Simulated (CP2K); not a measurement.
# CH4Se (SMILES C[SeH]): PM3

Aim: the energy change on altering one bond length of CH4Se at PM3, from 2 runs. 

Program for the calculation: CP2K 2026.2.

2 further runs of the same task are left out: 2 set aside as unsound or not needed.

### 1 The structure to begin with

CH4Se: 6 atoms, total charge 0, spin state singlet. As SMILES, `C[SeH]`. The shape is that of a PBE0-D4/def2-TZVP optimisation.

Bond lengths: C1–Se2 1.949 Å, C1–H3 1.087 Å, C1–H4 1.089 Å, C1–H5 1.088 Å, Se2–H6 1.468 Å. Angles: C1–Se2–H6 95.4°, Se2–C1–H3 110.6°, Se2–C1–H4 106.0°, Se2–C1–H5 110.6°, H3–C1–H4 109.3°, H3–C1–H5 110.9°, H4–C1–H5 109.3°.

### 2 Energy and gradient at PM3

job.inp

```
&GLOBAL
  PROJECT_NAME job
  RUN_TYPE ENERGY_FORCE
  PRINT_LEVEL MEDIUM
&END GLOBAL

&FORCE_EVAL
  METHOD QUICKSTEP
  &DFT
    CHARGE 0
    MULTIPLICITY 1
    &QS
      METHOD PM3
      EPS_DEFAULT 1.0E-10
      &SE
        &COULOMB
          CUTOFF [angstrom] 50
          RC_RANGE [angstrom] 0
        &END COULOMB
        &EXCHANGE
          CUTOFF [angstrom] 50
          RC_RANGE [angstrom] 0
        &END EXCHANGE
      &END SE
    &END QS
    &POISSON
      PERIODIC NONE
      POISSON_SOLVER ANALYTIC
    &END POISSON
    &SCF
      SCF_GUESS ATOMIC
      EPS_SCF 1.0E-06
      MAX_SCF 150
      &DIAGONALIZATION
        ALGORITHM STANDARD
      &END DIAGONALIZATION
      &MIXING
        METHOD DIRECT_P_MIXING
        ALPHA 0.4
      &END MIXING
    &END SCF
    &PRINT
      &MOMENTS
        PERIODIC F
        REFERENCE COM
        MAX_MOMENT 1
      &END MOMENTS
      &MO ON
        ENERGIES T
        OCCUPATION_NUMBERS T
        NDIGITS 6
        &EACH
          QS_SCF 0
        &END EACH
        ADD_LAST NUMERIC
      &END MO
      &HIRSHFELD OFF
      &END HIRSHFELD
    &END PRINT
  &END DFT
  &SUBSYS
    &CELL
      ABC [angstrom] 12.1 12.9 12.5
      PERIODIC NONE
    &END CELL
    &COORD
      C     -0.134400    -0.353500    -0.393800
      Se     0.854300     0.256800     1.170700
      H     -1.197900    -0.413200    -0.174800
      H      0.243900    -1.350000    -0.617200
      H      0.051300     0.300400    -1.242700
      H      0.182800     1.559600     1.257800
    &END COORD
    &TOPOLOGY
      &CENTER_COORDINATES
      &END CENTER_COORDINATES
    &END TOPOLOGY
  &END SUBSYS
  &PRINT
    &FORCES ON
    &END FORCES
  &END PRINT
&END FORCE_EVAL
```

On the command line:

```bash
$ OMP_NUM_THREADS=1 cp2k.psmp job.inp > job.out
```

Log:

```text
CP2K| version string:                                       CP2K version 2026.2
[...]
 GLOBAL| Method name                                                        CP2K
[...]
 GLOBAL| Run type                                                   ENERGY_FORCE
[...]
                             - Atoms:                                          6
[...]
                             - Spherical basis functions:                     12
[...]
 Number of electrons:                                                         14
[...]
     1 P_Mix/Diag. 0.40E+00    0.0     0.80677478       -10.9773321853 -1.10E+01
[...]
    15 DIIS/Diag.  0.29E-06    0.0     0.00000097       -13.7808489591 -1.32E-11
  *** SCF run converged in    15 steps ***
  Core-core repulsion energy [eV]:                            448.55333636848070
  Core Hamiltonian energy [eV]:                              -571.11756033444021
  Two-electron integral energy [eV]:                         -504.86349385900206
  Electronic energy [eV]:                                    -823.54930726394116
  Total energy [eV]:                                         -374.99597089546052
  Atomic reference energy [eV]:                               375.10059988026711
  Heat of formation [kcal/mol]:                                 2.41280189990194
[...]
 SE_DIPOLE| Moment [Debye]          1.20423230      -0.22221832       1.25912334
 SE_DIPOLE| Derivative [a.u.]       0.00000000       0.00000000       0.00000000
 ENERGY| Total FORCE_EVAL ( QS ) energy [hartree]            -13.780848959106827
 FORCES| Atomic forces [hartree/bohr]
 FORCES|   Atom     x               y               z               |f|
 FORCES|      1  3.00225230E-03 -1.01309124E-03  2.77782564E-03   4.21380921E-03
 FORCES|      2 -1.16303658E-03  1.46155937E-03 -3.83601110E-04   1.90681926E-03
 FORCES|      3 -1.39758387E-03  4.41825070E-04 -1.70792362E-03   2.25065616E-03
 FORCES|      4  5.46707979E-05 -2.26975922E-03 -1.45195995E-03   2.69499230E-03
 FORCES|      5 -1.70908355E-03  2.45877804E-04 -1.40918214E-03   2.22872537E-03
 FORCES|      6  1.21278090E-03  1.13358821E-03  2.17484117E-03   2.73601788E-03
 FORCES| Sum     1.54390389E-16  2.08166817E-17 -1.56125113E-17
 FORCES| Total atomic force                                       1.56567803E-16
[...]
```

Wall time 0.26 s (1 thread of Arm Neoverse V1, shared host).

### 3 The distorted shape at the same level

run.inp

```
&global
   project run
   run_type ENERGY_FORCE
   print_level MEDIUM
&end global
&force_eval
   method QS
   &dft
      ! Quickstep
      &qs
         method PM3
         eps_default 1.0E-10
         &se
            &coulomb
               cutoff [angstrom] 50
               rc_range [angstrom] 0
            &end coulomb
            &exchange
               cutoff [angstrom] 50
               rc_range [angstrom] 0
            &end exchange
         &end se
      &end qs
      &poisson
         periodic NONE
         poisson_solver ANALYTIC
      &end poisson
      &scf
         scf_guess ATOMIC
         eps_scf 1.0E-06
         max_scf 150
         &diagonalization
            algorithm STANDARD
         &end diagonalization
         &mixing
            method DIRECT_P_MIXING
            alpha 0.4
         &end mixing
      &end scf
      &print
         &moments
            periodic F
            reference COM
            max_moment 1
         &end moments
         &mo ON
            energies T
            occupation_numbers T
            ndigits 6
            &each
               qs_scf 0
            &end each
            add_last NUMERIC
         &end mo
         &hirshfeld OFF
         &end hirshfeld
      &end print
   &end dft
   ! structure
   &subsys
      &cell
         abc 12.1 13.7 12.6
         periodic NONE
      &end cell
      &coord
         C      0.268493    -1.135166    -0.446059
         Se     1.257193    -0.524866     1.118441
         H     -0.795007    -1.194866    -0.227059
         H      0.646793    -2.131666    -0.669459
         H      0.454193    -0.481266    -1.294959
         H      0.182800     1.559600     1.257800
      &end coord
      &topology
         &center_coordinates
         &end center_coordinates
      &end topology
   &end subsys
   &print
      &forces ON
      &end forces
   &end print
&end force_eval
```

On the command line:

```bash
$ OMP_NUM_THREADS=1 cp2k.psmp -i run.inp > run.out 2>&1
```

Log:

```text
CP2K| version string:                                       CP2K version 2026.2
[...]
 GLOBAL| Method name                                                        CP2K
[...]
 GLOBAL| Run type                                                   ENERGY_FORCE
[...]
                             - Atoms:                                          6
[...]
                             - Spherical basis functions:                     12
[...]
 Number of electrons:                                                         14
[...]
     1 P_Mix/Diag. 0.40E+00    0.0     0.80000647       -11.0351291723 -1.10E+01
[...]
    15 DIIS/Diag.  0.10E-06    0.0     0.00000026       -13.6746813727 -1.03E-11
  *** SCF run converged in    15 steps ***
  Core-core repulsion energy [eV]:                            430.86019994457553
  Core Hamiltonian energy [eV]:                              -572.30035247972069
  Two-electron integral energy [eV]:                         -461.33370282674548
  Electronic energy [eV]:                                    -802.96720389309348
  Total energy [eV]:                                         -372.10700394851790
  Atomic reference energy [eV]:                               375.10059988026711
  Heat of formation [kcal/mol]:                                69.03396764302929
[...]
 SE_DIPOLE| Moment [Debye]          1.42899567      -0.84332060       1.10604404
 SE_DIPOLE| Derivative [a.u.]       0.00000000       0.00000000       0.00000000
 ENERGY| Total FORCE_EVAL ( QS ) energy [hartree]            -13.674681372695661
 FORCES| Atomic forces [hartree/bohr]
 FORCES|   Atom     x               y               z               |f|
 FORCES|      1  4.65495255E-03  2.72090546E-03  7.20654932E-03   9.00034793E-03
 FORCES|      2 -3.58947176E-02  6.60007933E-02  2.21736633E-03   7.51628378E-02
 FORCES|      3 -1.34620541E-03  1.93601399E-04 -1.89253224E-03   2.33054260E-03
 FORCES|      4 -5.81668215E-05 -2.63947835E-03 -1.83055500E-03   3.21265637E-03
 FORCES|      5 -1.72426606E-03 -3.99009061E-05 -1.53830170E-03   2.31107283E-03
 FORCES|      6  3.43684034E-02 -6.62359209E-02 -4.16252670E-03   7.47376143E-02
 FORCES| Sum     6.93889390E-17 -1.66533454E-16  2.15105711E-16
 FORCES| Total atomic force                                       2.80746653E-16
[...]
```

Run time: 0.26 s. Hardware: 1 thread of Arm Neoverse V1, shared host.

### 4 Summary of results

Level: PM3.

| quantity | value |
| --- | --- |
| first shape: total energy | -13.78085 Eh |
| first shape: dipole moment | 1.76 D |
| first shape: HOMO energy | -9.35 eV |
| first shape: heat of formation | 2.4 kcal/mol |
| first shape: largest force on an atom | 0.217 eV/Å |
| distorted shape: total energy | -13.67468 Eh |
| distorted shape: dipole moment | 1.99 D |
| distorted shape: HOMO energy | -9.07 eV |
| distorted shape: heat of formation at this unrelaxed shape | 69.0 kcal/mol |
| distorted shape: largest force on an atom | 3.865 eV/Å |
| energy change with the Se2–H6 bond stretched from 1.468 to 2.349 Å | 2.889 eV |

**Reading.** One bond (distorted shape) is far stretched, which a spin-restricted single reference describes badly. With the Se2–H6 bond stretched from 1.468 to 2.349 Å the energy rises by 2.89 eV (67 kcal/mol). The first shape isn't relaxed at this level, so the change isn't measured from a minimum. A restricted reference can't describe the breaking bond well at this length.
